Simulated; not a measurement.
# Si62P defect cell: relaxing the atoms and nudged elastic band

Aim: for Si62P defect cell, 5 runs in a chain (relaxing the atoms and nudged elastic band).

Computed with an electronic-structure code (DFT PBE, scalar-relativistic, plane waves, PAW, unless a step's input says otherwise).

### Step 1. The system as given

The structure is triclinic, space group P1 (No. 1). The conventional cell has a = 10.939 Å, b = 10.939 Å, c = 10.939 Å, α = 90.00°, β = 90.00°, γ = 90.00°. P (site symmetry 1) has 3 Si at 2.38 to 2.48 Å as nearest neighbours. Si (site symmetry 1) is surrounded by 3 Si at 2.34 to 2.37 Å. Si (site symmetry 1) has 4 Si at 2.33 to 2.37 Å as nearest neighbours. Si (site symmetry 1) is surrounded by 3 Si at 2.31 to 2.41 Å. Si (site symmetry 1) has 3 Si at 2.32 to 2.42 Å as nearest neighbours. Si (site symmetry 1) is surrounded by 4 Si at 2.35 to 2.44 Å. Si (site symmetry 1) has 4 Si at 2.36 to 2.43 Å as nearest neighbours. Si (site symmetry 1) is surrounded by 4 Si at 2.31 to 2.39 Å. Only part of the 63 independent sites is listed.

The input asks for a charge of -1 e on the cell.

Coordinates:

```
P Si
1.0
    10.93940    0.00000    0.00000
     0.00000   10.93940    0.00000
     0.00000    0.00000   10.93940
P Si
1 62
Cartesian
  0.0537 0.0131 0.0029
  -0.0559 2.7265 2.7242
  9.5695 1.3486 4.1010
  2.7205 -0.0394 2.7614
  2.7613 2.7861 0.0015
  1.3553 4.0859 4.0559
  4.1317 1.3344 4.0667
  4.0961 4.1469 1.3745
  -0.0307 -0.0214 5.4885
  -0.0048 2.7118 8.1976
  2.7572 0.0593 8.1672
  2.7161 2.7107 5.3971
  1.3397 1.3367 6.8708
  1.3635 4.0536 9.5914
  4.0916 1.3151 9.5541
  4.0846 4.0761 6.8380
  -0.0674 5.4617 0.0304
  0.0256 8.2378 2.7684
  2.7795 5.4362 2.7602
  2.6790 8.1865 -0.0574
  1.3989 6.8771 1.3615
  1.4207 9.5517 4.1068
  4.1069 6.8052 4.1154
  4.1604 9.5412 1.3944
  -0.0046 5.5228 5.4842
  0.0203 8.2238 8.2120
  2.6930 5.5114 8.1634
  2.7420 8.2230 5.4446
  1.3718 6.8722 6.8364
  1.3408 9.4845 9.5428
  4.0845 6.8216 9.5432
  4.1136 9.5547 6.8338
  5.4901 -0.0257 -0.0090
  5.5344 2.7611 2.6960
  8.2022 0.0169 2.7719
  8.2090 2.7189 -0.0219
  6.8565 1.3768 1.3519
  6.8315 4.0898 4.1240
  9.5513 4.1169 1.3930
  5.4843 -0.0250 5.5100
  5.4494 2.7476 8.1819
  8.1522 0.0068 8.2132
  8.2022 2.7431 5.4502
  6.8150 1.3624 6.8944
  6.8616 4.0867 9.5887
  9.5576 1.3537 9.5978
  9.5562 4.0520 6.8099
  5.4724 5.4735 0.0372
  5.4482 8.2265 2.7476
  8.2001 5.4948 2.7496
  8.1787 8.2367 -0.0366
  6.8389 6.8372 1.3802
  6.8154 9.5709 4.0981
  9.6019 6.8132 4.1045
  9.5641 9.5330 1.4477
  5.4676 5.4251 5.5120
  5.4376 8.2157 8.2304
  8.1851 5.4568 8.1883
  8.2007 8.1559 5.4326
  6.8329 6.8683 6.8561
  6.8890 9.5928 9.5566
  9.5683 6.7762 9.5432
  9.5414 9.5801 6.8566
```

### Step 2. Relaxing the atoms: Si62P defect cell, no spin, charge -1

input.yaml

```yaml
crystal:
  lattice:
    - [10.9394, 0.0, 0.0]
    - [0.0, 10.9394, 0.0]
    - [0.0, 0.0, 10.9394]
  atoms:
    - { symbol: P, position: [0.0049051003, 0.0011970762, 0.0002646328] }
    - { symbol: Si, position: [-0.0051104065, 0.2492392959, 0.2490271158] }
    - { symbol: Si, position: [0.8747730914, 0.1232805254, 0.3748798339] }
    - { symbol: Si, position: [0.2486912865, -0.0036031174, 0.2524259714] }
    - { symbol: Si, position: [0.2524169096, 0.2546883003, 0.0001372113] }
    - { symbol: Si, position: [0.1238902204, 0.3735044154, 0.3707589704] }
    - { symbol: Si, position: [0.3776940255, 0.1219804533, 0.3717501512] }
    - { symbol: Si, position: [0.3744360297, 0.3790755846, 0.1256491661] }
    - { symbol: Si, position: [-0.0028076087, -0.0019552988, 0.5017146598] }
    - { symbol: Si, position: [-0.0004401888, 0.247891558, 0.7493691682] }
    - { symbol: Si, position: [0.252043228, 0.0054192482, 0.7465881401] }
    - { symbol: Si, position: [0.2482821263, 0.2477957673, 0.4933659529] }
    - { symbol: Si, position: [0.1224666105, 0.1221921428, 0.6280823755] }
    - { symbol: Si, position: [0.1246382409, 0.3705483332, 0.8767734303] }
    - { symbol: Si, position: [0.3740229699, 0.1202196436, 0.8733637595] }
    - { symbol: Si, position: [0.3733858501, 0.372603482, 0.6250814866] }
    - { symbol: Si, position: [-0.0061655788, 0.499265695, 0.0027785348] }
    - { symbol: Si, position: [0.0023386964, 0.7530390721, 0.2530697954] }
    - { symbol: Si, position: [0.2540794097, 0.4969331937, 0.2523195973] }
    - { symbol: Si, position: [0.2448967324, 0.7483466595, -0.0052502113] }
    - { symbol: Si, position: [0.1278744196, 0.6286576169, 0.1244586138] }
    - { symbol: Si, position: [0.1298667524, 0.8731496403, 0.3754130488] }
    - { symbol: Si, position: [0.3754194354, 0.6220815714, 0.3762010164] }
    - { symbol: Si, position: [0.3803174172, 0.8721892493, 0.1274663284] }
    - { symbol: Si, position: [-0.0004237166, 0.5048529919, 0.5013267319] }
    - { symbol: Si, position: [0.0018544428, 0.7517637986, 0.7506830906] }
    - { symbol: Si, position: [0.246172285, 0.5038164696, 0.7462411037] }
    - { symbol: Si, position: [0.2506542311, 0.7516840332, 0.4977021255] }
    - { symbol: Si, position: [0.1253978186, 0.6282027779, 0.6249338964] }
    - { symbol: Si, position: [0.122562963, 0.8670039369, 0.8723348433] }
    - { symbol: Si, position: [0.373379037, 0.623583787, 0.872367325] }
    - { symbol: Si, position: [0.3760346872, 0.8734239307, 0.6246998345] }
    - { symbol: Si, position: [0.5018622729, -0.0023459344, -0.0008232794] }
    - { symbol: Si, position: [0.5059184672, 0.2523976243, 0.24645263] }
    - { symbol: Si, position: [0.74978132, 0.0015480342, 0.2533826473] }
    - { symbol: Si, position: [0.7504085774, 0.2485449417, -0.0020033822] }
    - { symbol: Si, position: [0.6267690056, 0.1258585307, 0.1235831547] }
    - { symbol: Si, position: [0.6244814935, 0.3738586266, 0.3769872872] }
    - { symbol: Si, position: [0.8731078651, 0.3763339337, 0.1273351892] }
    - { symbol: Si, position: [0.5013334808, -0.0022878033, 0.5036884814] }
    - { symbol: Si, position: [0.4981400826, 0.2511694473, 0.7479340692] }
    - { symbol: Si, position: [0.7452169856, 0.0006190932, 0.7507871597] }
    - { symbol: Si, position: [0.7497876274, 0.2507570849, 0.4982218105] }
    - { symbol: Si, position: [0.6229775906, 0.1245390329, 0.630235964] }
    - { symbol: Si, position: [0.6272345317, 0.3735739846, 0.8765322043] }
    - { symbol: Si, position: [0.873688142, 0.1237460168, 0.8773564839] }
    - { symbol: Si, position: [0.8735595243, 0.3704047718, 0.6225140464] }
    - { symbol: Si, position: [0.5002424682, 0.5003510462, 0.0034049852] }
    - { symbol: Si, position: [0.4980363846, 0.7520059576, 0.251168163] }
    - { symbol: Si, position: [0.7495913475, 0.5022922022, 0.2513495774] }
    - { symbol: Si, position: [0.7476352218, 0.7529389654, -0.0033481779] }
    - { symbol: Si, position: [0.6251634882, 0.6250067028, 0.1261645128] }
    - { symbol: Si, position: [0.6230105852, 0.8749041719, 0.3746143663] }
    - { symbol: Si, position: [0.8777343959, 0.6228172989, 0.3751994959] }
    - { symbol: Si, position: [0.8742835791, 0.8714402619, 0.1323389193] }
    - { symbol: Si, position: [0.4998046903, 0.4959230175, 0.5038629915] }
    - { symbol: Si, position: [0.4970640469, 0.7510170667, 0.7523662141] }
    - { symbol: Si, position: [0.7482217525, 0.4988183354, 0.7485183732] }
    - { symbol: Si, position: [0.7496452429, 0.7455505937, 0.4966114139] }
    - { symbol: Si, position: [0.62461391, 0.6278492023, 0.6267324831] }
    - { symbol: Si, position: [0.6297427211, 0.8769033556, 0.8735982897] }
    - { symbol: Si, position: [0.8746631166, 0.6194318878, 0.8723651888] }
    - { symbol: Si, position: [0.8722017864, 0.8757420702, 0.626776596] }
total_charge: -1
scf:
  occupations: { method: gaussian, width: 0.01 }
output:
  forces: true
  stress: false
  eigenvalues: true
kpoints:
  mp_grid: { grid: [2, 2, 2], shift: [0.5, 0.5, 0.5] }
hamiltonian:
  xc: pbe
relax:
  f_tol: 0.015
  max_steps: 120
```

Command:

```sh
$ dft run input.yaml --threads 8 --pin off --max-ram 24576MiB --backend cpu --events-out ev --progress --plain --runs-dir out
```

Log (excerpt; [...] marks lines left out):

```text
Warning: RAYON_NUM_THREADS=8 ignored (pool sized by the plan → 8); use --threads N
[...]
Pseudopotentials: kind: paw
Pseudopotential: P, paw, valence charge 5, recommended cutoff 420 eV (normal), P.paw
Pseudopotential: Si, paw, valence charge 4, recommended cutoff 420 eV (normal), Si.paw
Functional definition: PBE
[...]
Crystal: 63 atoms, lattice volume = 1309.123 Å³
Basis set: ecut = 420 eV, 25677 PW (Γ), exchange–correlation on 150×150×150 points (8 copies of the dense FFT grid, shifted against one another)
Bands: 190, of which v1, the nominal top of the filled ones, is band 127 counted from 1 (126 counted from 0)
Symmetry: 1 space group operations
Space group: P1 (ITA 1), of the structure as read, at distance tolerance 1.1e-4 Å
[...]
    - { symbol: Si, position: [0.8762129518006422, 0.8759140531391206, 0.11634786095139585] }
    - { symbol: Si, position: [0.4996430647115502, 0.49934321182231683, 0.5010756665622581] }
    - { symbol: Si, position: [0.4976188337565964, 0.7486037513468407, 0.7496363498208919] }
    - { symbol: Si, position: [0.7489128818704541, 0.49731117324291163, 0.7496482703747728] }
    - { symbol: Si, position: [0.7499348735768001, 0.7496353211851448, 0.49831528719144275] }
    - { symbol: Si, position: [0.624865616162747, 0.6245488131316651, 0.6249149057159596] }
    - { symbol: Si, position: [0.6231331081636715, 0.8739344184084352, 0.8736510499535011] }
    - { symbol: Si, position: [0.8742523856214794, 0.6228234067208981, 0.8736539076830936] }
    - { symbol: Si, position: [0.8756713602727112, 0.8753531217133075, 0.6214809358860611] }
```

Wall time 2 min (8 threads of Intel Xeon 6975P-C (Granite Rapids), shared host); peak memory 4.5 GiB.

Relaxation path:

| step | E - E(step 1) (eV/cell) | largest force component (eV/Å) |
| --- | --- | --- |
| 1 | 0.0000 | 1.8799 |
| 2 | -1.2780 | 0.4885 |
| 3 | -1.4492 | 0.1765 |
| 4 | -1.4733 | 0.0697 |
| 5 | -1.4768 | 0.1039 |
| 6 | -1.4826 | 0.0993 |
| 7 | -1.4397 | 0.2996 |
| 8 | -1.4866 | 0.1027 |
| 9 | -1.4898 | 0.0174 |
| 10 | -1.4898 | 0.0172 |
| 11 | -1.4899 | 0.0067 |

Step 1 is the start. Step 7 was tried and not accepted.

### Step 3. Relaxing the atoms

It takes the final geometry of step 2: 1 atom is set at new places; atoms are rattled by 0.02 Å.

input.yaml

```yaml
crystal:
  lattice:
    - [10.9394, 0.0, 0.0]
    - [0.0, 10.9394, 0.0]
    - [0.0, 0.0, 10.9394]
  atoms:
    - { symbol: P, position: [0.003481634, 0.0040095829, 0.001752007] }
    - { symbol: Si, position: [0.1262680741, 0.1242352386, 0.1221029906] }
    - { symbol: Si, position: [0.8835300853, 0.1300981053, 0.3661400899] }
    - { symbol: Si, position: [0.2425842375, 0.0204859494, 0.2332409147] }
    - { symbol: Si, position: [0.2334201289, 0.2329371053, 0.0292167017] }
    - { symbol: Si, position: [0.1249616248, 0.3723821872, 0.3755231475] }
    - { symbol: Si, position: [0.3751384466, 0.124139233, 0.3709198544] }
    - { symbol: Si, position: [0.3710902872, 0.3709751898, 0.1253302763] }
    - { symbol: Si, position: [0.0057322246, 0.0020878969, 0.4991504326] }
    - { symbol: Si, position: [-0.0007122892, 0.2497490823, 0.7518368465] }
    - { symbol: Si, position: [0.2458815484, 0.0020019557, 0.7544139865] }
    - { symbol: Si, position: [0.2463114909, 0.2483156071, 0.5008976779] }
    - { symbol: Si, position: [0.1291843787, 0.1267260189, 0.6242288167] }
    - { symbol: Si, position: [0.1283900303, 0.3632392697, 0.8872667257] }
    - { symbol: Si, position: [0.3631907697, 0.126598433, 0.8860792397] }
    - { symbol: Si, position: [0.3757310193, 0.3733819128, 0.6294726678] }
    - { symbol: Si, position: [-0.000775509, 0.5001980054, 0.0014801156] }
    - { symbol: Si, position: [-0.0015451462, 0.7541379729, 0.2470342893] }
    - { symbol: Si, position: [0.2497867321, 0.5014446689, 0.2496615978] }
    - { symbol: Si, position: [0.2486235266, 0.753699065, 0.0018327242] }
    - { symbol: Si, position: [0.1297221326, 0.6248724192, 0.1253547198] }
    - { symbol: Si, position: [0.1279603069, 0.8849564841, 0.3637659509] }
    - { symbol: Si, position: [0.3780460063, 0.6258885957, 0.3765237625] }
    - { symbol: Si, position: [0.3758028349, 0.8808543419, 0.1276006695] }
    - { symbol: Si, position: [0.0031695074, 0.4989898484, 0.5010434201] }
    - { symbol: Si, position: [-0.0016788572, 0.747267632, 0.7490366057] }
    - { symbol: Si, position: [0.2492285029, 0.494764955, 0.7525714758] }
    - { symbol: Si, position: [0.2473002278, 0.7490745014, 0.496487944] }
    - { symbol: Si, position: [0.1235392841, 0.6277371432, 0.6241765775] }
    - { symbol: Si, position: [0.1138048566, 0.8776980374, 0.8766590326] }
    - { symbol: Si, position: [0.3722767289, 0.6245797254, 0.8766225836] }
    - { symbol: Si, position: [0.3718909023, 0.8777201099, 0.6270818127] }
    - { symbol: Si, position: [0.498072816, -0.0010402476, -0.0016950169] }
    - { symbol: Si, position: [0.5019474163, 0.2522603263, 0.2535009273] }
    - { symbol: Si, position: [0.7555063091, 0.0012909083, 0.2498662619] }
    - { symbol: Si, position: [0.7527016555, 0.2473478263, 0.0006829912] }
    - { symbol: Si, position: [0.6246836787, 0.1244342124, 0.1289451152] }
    - { symbol: Si, position: [0.6281554809, 0.3723370142, 0.3754508847] }
    - { symbol: Si, position: [0.8764747119, 0.3734334494, 0.1296871203] }
    - { symbol: Si, position: [0.4985774292, 0.0014692331, 0.4992047639] }
    - { symbol: Si, position: [0.4964743968, 0.2503682389, 0.7539404607] }
    - { symbol: Si, position: [0.7469782859, -0.0007206494, 0.7491891551] }
    - { symbol: Si, position: [0.7549588993, 0.2498344421, 0.4963588819] }
    - { symbol: Si, position: [0.6207610042, 0.1271012906, 0.6244619743] }
    - { symbol: Si, position: [0.6223461258, 0.3697338186, 0.8783085997] }
    - { symbol: Si, position: [0.8767303455, 0.1168730884, 0.8785260575] }
    - { symbol: Si, position: [0.8750378808, 0.3702076986, 0.6245746312] }
    - { symbol: Si, position: [0.4950790822, 0.4962504729, -0.0002149039] }
    - { symbol: Si, position: [0.4997174603, 0.7504938559, 0.2491497442] }
    - { symbol: Si, position: [0.7528843691, 0.5018780116, 0.2521416869] }
    - { symbol: Si, position: [0.7482239045, 0.7480897053, -0.0030335121] }
    - { symbol: Si, position: [0.625400979, 0.6260369862, 0.1241969772] }
    - { symbol: Si, position: [0.6279802434, 0.8758112147, 0.3726441854] }
    - { symbol: Si, position: [0.8770512179, 0.6255428245, 0.3745953195] }
    - { symbol: Si, position: [0.873478154, 0.8746426911, 0.1161295465] }
    - { symbol: Si, position: [0.4977328618, 0.5000025496, 0.498306037] }
    - { symbol: Si, position: [0.4977197124, 0.7459705816, 0.7493708019] }
    - { symbol: Si, position: [0.7498417688, 0.5013398476, 0.7516184595] }
    - { symbol: Si, position: [0.752891601, 0.7497595916, 0.5021833894] }
    - { symbol: Si, position: [0.6244245341, 0.6240877321, 0.6225709329] }
    - { symbol: Si, position: [0.6235394408, 0.8758606674, 0.8724921964] }
    - { symbol: Si, position: [0.8735748307, 0.6219759289, 0.8730479283] }
    - { symbol: Si, position: [0.8745919896, 0.8728849064, 0.6240056962] }
total_charge: -1
scf:
  occupations: { method: gaussian, width: 0.01 }
output:
  forces: true
  stress: false
  eigenvalues: true
kpoints:
  mp_grid: { grid: [2, 2, 2], shift: [0.5, 0.5, 0.5] }
hamiltonian:
  xc: pbe
relax:
  f_tol: 0.015
  max_steps: 120
```

Command:

```sh
$ dft run input.yaml --threads 8 --pin off --max-ram 24576MiB --backend cpu --events-out ev --progress --plain --runs-dir out
```

Log (excerpt; [...] marks lines left out):

```text
Warning: RAYON_NUM_THREADS=8 ignored (pool sized by the plan → 8); use --threads N
[...]
[... 4 set-up lines as earlier in the session ...]
[...]
Crystal: 63 atoms, lattice volume = 1309.123 Å³
[...]
    - { symbol: Si, position: [0.7482136047039388, 0.49876758401122256, 0.7509969223383097] }
    - { symbol: Si, position: [0.7482051083135395, 0.7504816795384129, 0.49932524150155555] }
    - { symbol: Si, position: [0.623753201664204, 0.6238925517499128, 0.6244318105977475] }
    - { symbol: Si, position: [0.6230869216439234, 0.8755215538387141, 0.8760565938744724] }
    - { symbol: Si, position: [0.8740724036363663, 0.6239186372607818, 0.8752575934681106] }
    - { symbol: Si, position: [0.8740756150358859, 0.8747460259695127, 0.624464262859118] }
```

Wall time 2.9 min (8 threads of Intel Xeon 6975P-C (Granite Rapids), shared host); peak memory 4.5 GiB.

Step by step:

| step | energy from step 1 (eV/cell) | largest force component (eV/Å) |
| --- | --- | --- |
| 1 | 0.0000 | 6.3830 |
| 2 | -2.3996 | 1.7815 |
| 3 | -2.8453 | 0.5561 |
| 4 | -2.9193 | 0.1198 |
| 5 | -2.9159 | 0.1818 |
| 6 | -2.9417 | 0.1038 |
| 7 | -2.9476 | 0.1569 |
| 8 | -2.9623 | 0.1264 |
| 9 | -2.8562 | 0.4954 |
| 10 | -2.9855 | 0.0644 |
| 11 | -2.9757 | 0.1334 |
| 12 | -2.9890 | 0.1068 |
| 13 | -2.9920 | 0.0170 |
| 14 | -2.9921 | 0.0237 |
| 15 | -2.9922 | 0.0037 |

Step 1 is the start. Steps 5, 9, 11 were tried and not accepted.

[end of part 1 of 4]
